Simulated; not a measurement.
# An O vacancy in rutile PbO2, 71 atoms, charge +2, part 2 of 2

PAW. Earlier steps stand in the parts before.

## Step 4: Elastic band between the two sites

Contents of in.yaml:

```yaml
crystal:
  lattice:
    - [9.994454, 0.000000, 0.000000]
    - [0.000000, 9.994454, 0.000000]
    - [0.000000, 0.000000, 10.229409]
  atoms:
    - { symbol: Pb, position: [0.992840, 0.006903, 0.000136] }
    - { symbol: Pb, position: [0.004465, 0.994882, 0.332139] }
    - { symbol: Pb, position: [0.004662, 0.994960, 0.668179] }
    - { symbol: Pb, position: [0.001014, 0.497736, 0.000236] }
    - { symbol: Pb, position: [0.000237, 0.500637, 0.334309] }
    - { symbol: Pb, position: [0.000054, 0.500449, 0.666390] }
    - { symbol: Pb, position: [0.501889, 0.998444, 0.000060] }
    - { symbol: Pb, position: [0.499178, 0.999486, 0.333803] }
    - { symbol: Pb, position: [0.498991, 0.999619, 0.666167] }
    - { symbol: Pb, position: [0.503063, 0.496640, 0.000193] }
    - { symbol: Pb, position: [0.486406, 0.512875, 0.319816] }
    - { symbol: Pb, position: [0.486854, 0.513162, 0.680534] }
    - { symbol: Pb, position: [0.250431, 0.248410, 0.166553] }
    - { symbol: Pb, position: [0.249625, 0.249486, 0.500078] }
    - { symbol: Pb, position: [0.250751, 0.248420, 0.833641] }
    - { symbol: Pb, position: [0.245992, 0.753696, 0.164870] }
    - { symbol: Pb, position: [0.250983, 0.748623, 0.500216] }
    - { symbol: Pb, position: [0.245914, 0.753473, 0.835345] }
    - { symbol: Pb, position: [0.747954, 0.251849, 0.168673] }
    - { symbol: Pb, position: [0.764631, 0.235328, 0.500057] }
    - { symbol: Pb, position: [0.747808, 0.251617, 0.831705] }
    - { symbol: Pb, position: [0.751296, 0.748918, 0.166638] }
    - { symbol: Pb, position: [0.749704, 0.749717, 0.500210] }
    - { symbol: Pb, position: [0.751370, 0.749306, 0.833717] }
    - { symbol: O, position: [0.152576, 0.152872, 0.000047] }
    - { symbol: O, position: [0.155117, 0.154047, 0.333121] }
    - { symbol: O, position: [0.154784, 0.154683, 0.667179] }
    - { symbol: O, position: [0.150663, 0.654915, 0.000180] }
    - { symbol: O, position: [0.165540, 0.644317, 0.333658] }
    - { symbol: O, position: [0.164703, 0.644978, 0.666825] }
    - { symbol: O, position: [0.652156, 0.156865, 0.000350] }
    - { symbol: O, position: [0.643780, 0.166155, 0.339781] }
    - { symbol: O, position: [0.643815, 0.166392, 0.660511] }
    - { symbol: O, position: [0.654585, 0.653812, 0.000087] }
    - { symbol: O, position: [0.657355, 0.642127, 0.335957] }
    - { symbol: O, position: [0.657550, 0.642485, 0.664559] }
    - { symbol: O, position: [0.343802, 0.347279, 0.000180] }
    - { symbol: O, position: [0.355981, 0.343260, 0.336004] }
    - { symbol: O, position: [0.356423, 0.343253, 0.664110] }
    - { symbol: O, position: [0.342881, 0.850700, 0.000018] }
    - { symbol: O, position: [0.353107, 0.836212, 0.333481] }
    - { symbol: O, position: [0.353838, 0.835613, 0.666677] }
    - { symbol: O, position: [0.841063, 0.349273, 0.000085] }
    - { symbol: O, position: [0.832269, 0.357080, 0.339646] }
    - { symbol: O, position: [0.832289, 0.356874, 0.660609] }
    - { symbol: O, position: [0.845421, 0.848527, 0.000257] }
    - { symbol: O, position: [0.843227, 0.846476, 0.333335] }
    - { symbol: O, position: [0.844004, 0.846131, 0.666902] }
    - { symbol: O, position: [0.092384, 0.398852, 0.168829] }
    - { symbol: O, position: [0.090911, 0.397939, 0.500259] }
    - { symbol: O, position: [0.093599, 0.399886, 0.831611] }
    - { symbol: O, position: [0.092746, 0.904519, 0.164329] }
    - { symbol: O, position: [0.097960, 0.899859, 0.500081] }
    - { symbol: O, position: [0.093623, 0.905351, 0.836003] }
    - { symbol: O, position: [0.593364, 0.405647, 0.169302] }
    - { symbol: O, position: [0.592209, 0.404464, 0.831076] }
    - { symbol: O, position: [0.598275, 0.904392, 0.168523] }
    - { symbol: O, position: [0.600181, 0.907427, 0.500131] }
    - { symbol: O, position: [0.599354, 0.905683, 0.831492] }
    - { symbol: O, position: [0.404481, 0.094997, 0.167178] }
    - { symbol: O, position: [0.395166, 0.087213, 0.499930] }
    - { symbol: O, position: [0.404507, 0.094766, 0.832990] }
    - { symbol: O, position: [0.399863, 0.601195, 0.156032] }
    - { symbol: O, position: [0.414150, 0.587219, 0.500210] }
    - { symbol: O, position: [0.400466, 0.601680, 0.844269] }
    - { symbol: O, position: [0.901896, 0.098875, 0.172197] }
    - { symbol: O, position: [0.912994, 0.089315, 0.500190] }
    - { symbol: O, position: [0.902005, 0.098981, 0.828078] }
    - { symbol: O, position: [0.906862, 0.597006, 0.167572] }
    - { symbol: O, position: [0.913149, 0.605425, 0.500311] }
    - { symbol: O, position: [0.906484, 0.596952, 0.832982] }
  symmetry: { detect: false }
kpoints:
  mp_grid: { grid: [1, 1, 1], shift: [0.25, 0.25, 0.25] }
hamiltonian:
  xc: pbesol
total_charge: 2
scf:
  occupations: { method: fermi_dirac, width: 0.01 }
neb:
  images: 5
  f_tol: 0.06
  max_iterations: 90
  relax_end_points: true
  final_atoms:
    - { symbol: Pb, position: [0.992840, 0.006903, 0.000136] }
    - { symbol: Pb, position: [0.004465, 0.994882, 0.332139] }
    - { symbol: Pb, position: [0.004662, 0.994960, 0.668179] }
    - { symbol: Pb, position: [0.001014, 0.497736, 0.000236] }
    - { symbol: Pb, position: [0.000237, 0.500637, 0.334309] }
    - { symbol: Pb, position: [0.000054, 0.500449, 0.666390] }
    - { symbol: Pb, position: [0.501889, 0.998444, 0.000060] }
    - { symbol: Pb, position: [0.499178, 0.999486, 0.333803] }
    - { symbol: Pb, position: [0.498991, 0.999619, 0.666167] }
    - { symbol: Pb, position: [0.503063, 0.496640, 0.000193] }
    - { symbol: Pb, position: [0.486406, 0.512875, 0.319816] }
    - { symbol: Pb, position: [0.486854, 0.513162, 0.680534] }
    - { symbol: Pb, position: [0.250431, 0.248410, 0.166553] }
    - { symbol: Pb, position: [0.249625, 0.249486, 0.500078] }
    - { symbol: Pb, position: [0.250751, 0.248420, 0.833641] }
    - { symbol: Pb, position: [0.245992, 0.753696, 0.164870] }
    - { symbol: Pb, position: [0.250983, 0.748623, 0.500216] }
    - { symbol: Pb, position: [0.245914, 0.753473, 0.835345] }
    - { symbol: Pb, position: [0.747954, 0.251849, 0.168673] }
    - { symbol: Pb, position: [0.764631, 0.235328, 0.500057] }
    - { symbol: Pb, position: [0.747808, 0.251617, 0.831705] }
    - { symbol: Pb, position: [0.751296, 0.748918, 0.166638] }
    - { symbol: Pb, position: [0.749704, 0.749717, 0.500210] }
    - { symbol: Pb, position: [0.751370, 0.749306, 0.833717] }
    - { symbol: O, position: [0.152576, 0.152872, 0.000047] }
    - { symbol: O, position: [0.155117, 0.154047, 0.333121] }
    - { symbol: O, position: [0.154784, 0.154683, 0.667179] }
    - { symbol: O, position: [0.150663, 0.654915, 0.000180] }
    - { symbol: O, position: [0.165540, 0.644317, 0.333658] }
    - { symbol: O, position: [0.164703, 0.644978, 0.666825] }
    - { symbol: O, position: [0.652156, 0.156865, 0.000350] }
    - { symbol: O, position: [0.643780, 0.166155, 0.339781] }
    - { symbol: O, position: [0.643815, 0.166392, 0.660511] }
    - { symbol: O, position: [0.654585, 0.653812, 0.000087] }
    - { symbol: O, position: [0.657355, 0.642127, 0.335957] }
    - { symbol: O, position: [0.657550, 0.642485, 0.664559] }
    - { symbol: O, position: [0.343802, 0.347279, 0.000180] }
    - { symbol: O, position: [0.355981, 0.343260, 0.336004] }
    - { symbol: O, position: [0.356423, 0.343253, 0.664110] }
    - { symbol: O, position: [0.342881, 0.850700, 0.000018] }
    - { symbol: O, position: [0.353107, 0.836212, 0.333481] }
    - { symbol: O, position: [0.353838, 0.835613, 0.666677] }
    - { symbol: O, position: [0.841063, 0.349273, 0.000085] }
    - { symbol: O, position: [0.832269, 0.357080, 0.339646] }
    - { symbol: O, position: [0.832289, 0.356874, 0.660609] }
    - { symbol: O, position: [0.845421, 0.848527, 0.000257] }
    - { symbol: O, position: [0.843227, 0.846476, 0.333335] }
    - { symbol: O, position: [0.844004, 0.846131, 0.666902] }
    - { symbol: O, position: [0.092384, 0.398852, 0.168829] }
    - { symbol: O, position: [0.090911, 0.397939, 0.500259] }
    - { symbol: O, position: [0.093599, 0.399886, 0.831611] }
    - { symbol: O, position: [0.092746, 0.904519, 0.164329] }
    - { symbol: O, position: [0.097960, 0.899859, 0.500081] }
    - { symbol: O, position: [0.093623, 0.905351, 0.836003] }
    - { symbol: O, position: [0.593364, 0.405647, 0.169302] }
    - { symbol: O, position: [0.592209, 0.404464, 0.831076] }
    - { symbol: O, position: [0.598275, 0.904392, 0.168523] }
    - { symbol: O, position: [0.600181, 0.907427, 0.500131] }
    - { symbol: O, position: [0.599354, 0.905683, 0.831492] }
    - { symbol: O, position: [0.404481, 0.094997, 0.167178] }
    - { symbol: O, position: [0.395166, 0.087213, 0.499930] }
    - { symbol: O, position: [0.404507, 0.094766, 0.832990] }
    - { symbol: O, position: [0.399863, 0.601195, 0.156032] }
    - { symbol: O, position: [0.596170, 0.403830, 0.500000] }
    - { symbol: O, position: [0.400466, 0.601680, 0.844269] }
    - { symbol: O, position: [0.901896, 0.098875, 0.172197] }
    - { symbol: O, position: [0.912994, 0.089315, 0.500190] }
    - { symbol: O, position: [0.902005, 0.098981, 0.828078] }
    - { symbol: O, position: [0.906862, 0.597006, 0.167572] }
    - { symbol: O, position: [0.913149, 0.605425, 0.500311] }
    - { symbol: O, position: [0.906484, 0.596952, 0.832982] }
```

On the command line:

```sh
$ dft run in.yaml --threads 8 --pin off --max-ram 118750MiB --runs-dir r --events-out ev --progress --plain --backend cuda --devices 0, --max-vram 170GiB
```

The log of this run was not kept. Its report gave:

```csv
item,value
plane waves,19943
k points,1
bands,379
electrons,616
SCF iterations of the last step,7
free energy (eV),-308435.8266
E at zero smearing (eV),-308435.8266
Fermi energy (eV),7.828
largest force (eV/Å),0.023 on atom 64
```

Run time: 41 s. Hardware: 1 × NVIDIA GB200 with 8 threads of Arm Neoverse-V2, shared host; peak host memory 2.6 GiB.

Images of the final band:

```csv
image,path (Å),energy (eV),O64: x,y,z (Å)
0,0.00,0.000,4.206,5.946,5.116
1,0.55,0.173,4.160,5.569,5.113
2,1.11,0.629,4.332,5.112,5.111
3,1.66,0.882,4.615,4.658,5.111
4,2.18,0.652,5.007,4.335,5.110
5,2.70,0.205,5.432,4.116,5.112
6,3.22,0.000,5.781,4.044,5.116
```

At the highest image the nearest atoms to O64 are Pb11 at 2.01 Å, Pb12 at 2.01 Å, O38 at 2.46 Å, O39 at 2.47 Å, Pb14 at 2.89 Å.

The barrier read from these images is 0.88 eV, at the single k point (¼, ¼, ¼) in a cell of 71 atoms; the order of the top was left open.

## Step 5: Single point with HSE06

Contents of in.yaml:

```yaml
crystal:
  lattice:
    - [9.994454, 0.000000, 0.000000]
    - [0.000000, 9.994454, 0.000000]
    - [0.000000, 0.000000, 10.229409]
  atoms:
    - { symbol: Pb, position: [0.998865, 0.999109, 0.000367] }
    - { symbol: Pb, position: [0.003205, 0.002403, 0.332109] }
    - { symbol: Pb, position: [0.003375, 0.002103, 0.668543] }
    - { symbol: Pb, position: [0.999134, 0.500542, 0.000051] }
    - { symbol: Pb, position: [0.999408, 0.499306, 0.333888] }
    - { symbol: Pb, position: [0.999439, 0.499191, 0.666349] }
    - { symbol: Pb, position: [0.500666, 0.999202, 0.000225] }
    - { symbol: Pb, position: [0.499201, 0.999918, 0.334073] }
    - { symbol: Pb, position: [0.498748, 0.000365, 0.666466] }
    - { symbol: Pb, position: [0.497160, 0.499350, 0.999784] }
    - { symbol: Pb, position: [0.505934, 0.503457, 0.311730] }
    - { symbol: Pb, position: [0.506099, 0.502700, 0.687703] }
    - { symbol: Pb, position: [0.246370, 0.246682, 0.166364] }
    - { symbol: Pb, position: [0.258426, 0.259773, 0.500329] }
    - { symbol: Pb, position: [0.246243, 0.246456, 0.834052] }
    - { symbol: Pb, position: [0.248364, 0.751534, 0.166504] }
    - { symbol: Pb, position: [0.236107, 0.756033, 0.500126] }
    - { symbol: Pb, position: [0.248370, 0.751112, 0.833639] }
    - { symbol: Pb, position: [0.752600, 0.248942, 0.166430] }
    - { symbol: Pb, position: [0.760214, 0.240012, 0.500129] }
    - { symbol: Pb, position: [0.752839, 0.248438, 0.833939] }
    - { symbol: Pb, position: [0.751004, 0.751518, 0.166611] }
    - { symbol: Pb, position: [0.756427, 0.756665, 0.500247] }
    - { symbol: Pb, position: [0.750747, 0.751161, 0.833797] }
    - { symbol: O, position: [0.161626, 0.141309, 0.000386] }
    - { symbol: O, position: [0.167300, 0.142506, 0.337273] }
    - { symbol: O, position: [0.167487, 0.142057, 0.663423] }
    - { symbol: O, position: [0.164625, 0.642320, 0.000226] }
    - { symbol: O, position: [0.174655, 0.634935, 0.336358] }
    - { symbol: O, position: [0.174921, 0.634641, 0.663921] }
    - { symbol: O, position: [0.665276, 0.143463, 0.000243] }
    - { symbol: O, position: [0.653577, 0.157765, 0.336336] }
    - { symbol: O, position: [0.653060, 0.158356, 0.664090] }
    - { symbol: O, position: [0.664981, 0.643713, 0.000210] }
    - { symbol: O, position: [0.661619, 0.649137, 0.336283] }
    - { symbol: O, position: [0.662105, 0.648546, 0.663820] }
    - { symbol: O, position: [0.332494, 0.355285, 0.000155] }
    - { symbol: O, position: [0.336318, 0.356045, 0.323047] }
    - { symbol: O, position: [0.337115, 0.354977, 0.677251] }
    - { symbol: O, position: [0.336065, 0.854794, 0.000021] }
    - { symbol: O, position: [0.346788, 0.840165, 0.338967] }
    - { symbol: O, position: [0.346088, 0.840894, 0.661366] }
    - { symbol: O, position: [0.835728, 0.356537, 0.000072] }
    - { symbol: O, position: [0.820877, 0.366766, 0.338840] }
    - { symbol: O, position: [0.821700, 0.366046, 0.661296] }
    - { symbol: O, position: [0.837583, 0.856974, 0.000036] }
    - { symbol: O, position: [0.837223, 0.860278, 0.331827] }
    - { symbol: O, position: [0.836835, 0.860666, 0.668883] }
    - { symbol: O, position: [0.078293, 0.389510, 0.167987] }
    - { symbol: O, position: [0.082434, 0.389971, 0.500042] }
    - { symbol: O, position: [0.079011, 0.390111, 0.832276] }
    - { symbol: O, position: [0.087172, 0.894291, 0.167971] }
    - { symbol: O, position: [0.077090, 0.891962, 0.500215] }
    - { symbol: O, position: [0.087372, 0.894247, 0.832764] }
    - { symbol: O, position: [0.587860, 0.391153, 0.159026] }
    - { symbol: O, position: [0.589462, 0.392135, 0.840838] }
    - { symbol: O, position: [0.589021, 0.896945, 0.168076] }
    - { symbol: O, position: [0.591969, 0.900305, 0.500411] }
    - { symbol: O, position: [0.588567, 0.896546, 0.832063] }
    - { symbol: O, position: [0.409717, 0.099714, 0.167266] }
    - { symbol: O, position: [0.412879, 0.106005, 0.500073] }
    - { symbol: O, position: [0.410666, 0.100663, 0.833619] }
    - { symbol: O, position: [0.415848, 0.612367, 0.160189] }
    - { symbol: O, position: [0.461742, 0.466029, 0.499604] }
    - { symbol: O, position: [0.415635, 0.611737, 0.839172] }
    - { symbol: O, position: [0.915237, 0.107602, 0.168169] }
    - { symbol: O, position: [0.917935, 0.103419, 0.500334] }
    - { symbol: O, position: [0.915836, 0.107761, 0.832456] }
    - { symbol: O, position: [0.915532, 0.607936, 0.168675] }
    - { symbol: O, position: [0.920198, 0.611810, 0.500193] }
    - { symbol: O, position: [0.916210, 0.608547, 0.831489] }
  symmetry: { detect: false }
kpoints:
  mp_grid: { grid: [1, 1, 1], shift: [0.25, 0.25, 0.25] }
hamiltonian:
  xc: hse06
total_charge: 2
scf:
  occupations: { method: fermi_dirac, width: 0.01 }
output:
  forces: true
  eigenvalues: true
  populations: true
  charged_corrections: { epsilon: 25 }
  eigenstates: { kpoints: [[0.25, 0.25, 0.25]], e_range: [-6.0, 6.0], localisation: true }
```

On the command line:

```sh
$ dft run in.yaml --threads 8 --pin off --max-ram 118750MiB --runs-dir r --events-out ev --progress --plain --backend cuda --devices 0, --max-vram 170GiB
```

The log of this run was not kept. Its report gave:

```csv
item,value
plane waves,19943
k points,1
bands,379
electrons,616
SCF iterations,24
outer exchange loops,2
free energy (eV),-312448.9408
E at zero smearing (eV),-312448.9408
Fermi energy (eV),7.401
largest force (eV/Å),0.566 on atom 64
monopole term (eV),0.324
```

It took 19 s on 1 × NVIDIA GB200 with 8 threads of Arm Neoverse-V2, shared host; peak host memory 3.6 GiB.

The program warns that the k points sampled are too few to trust the gap.

At the single k point (¼, ¼, ¼) the filled levels end at 6.683 eV and the empty ones begin at 8.119 eV, a spacing of 1.44 eV.

The states next to the gap (eigenstates.tsv), from the top filled level:

```csv
level (eV),spin,filling,atoms sharing it,main element,its share,largest atom
-0.37,both,2.00,30.2,O,0.95,–
-0.35,both,2.00,30.5,O,0.95,–
-0.32,both,2.00,37.6,O,0.93,–
-0.26,both,2.00,24.2,O,0.93,O37 (0.10)
-0.26,both,2.00,29.3,O,0.96,–
-0.17,both,2.00,24.8,O,0.92,O39 (0.13)
0.00,both,2.00,27.9,O,0.92,–
1.44,both,0.00,68.4,O,0.67,–
```

## Step 6: Summary of results

The summary covers parts 1 to 2.

```
                   level         time  top filled to lowest empty (eV)
      PBEsol, relaxation  4.4 s (GPU)                             0.39
                   HSE06   19 s (GPU)                             1.39
HSE06, at the band's top   19 s (GPU)                             1.44
```

| quantity | value |
| --- | --- |
| relaxation | 5 recorded steps, 1.67 eV gained |
| largest shift | 0.24 Å (Pb11) |
| barrier forwards, backwards | 0.88, 0.88 eV |
| jump | O by 2.47 Å |
| band iterations | 13 |
| top less start by HSE06 | 1.07 eV |

Relaxation gains 1.67 eV, with shifts up to 0.24 Å (Pb11). The PBEsol barrier is 0.88 eV forwards and 0.88 eV back, about 34 times kT at 300 K, without charge corrections. The cell's size and k points aren't converged for it. The program's check left the order of the top open. At the same k points, PBEsol gives a spacing 1.00 eV smaller than the 1.39 eV of HSE06. In a defect cell this spacing can involve defect levels, so it need not be the gap. Spin–orbit coupling is left out, which matters for the band edges of the heavier elements here.
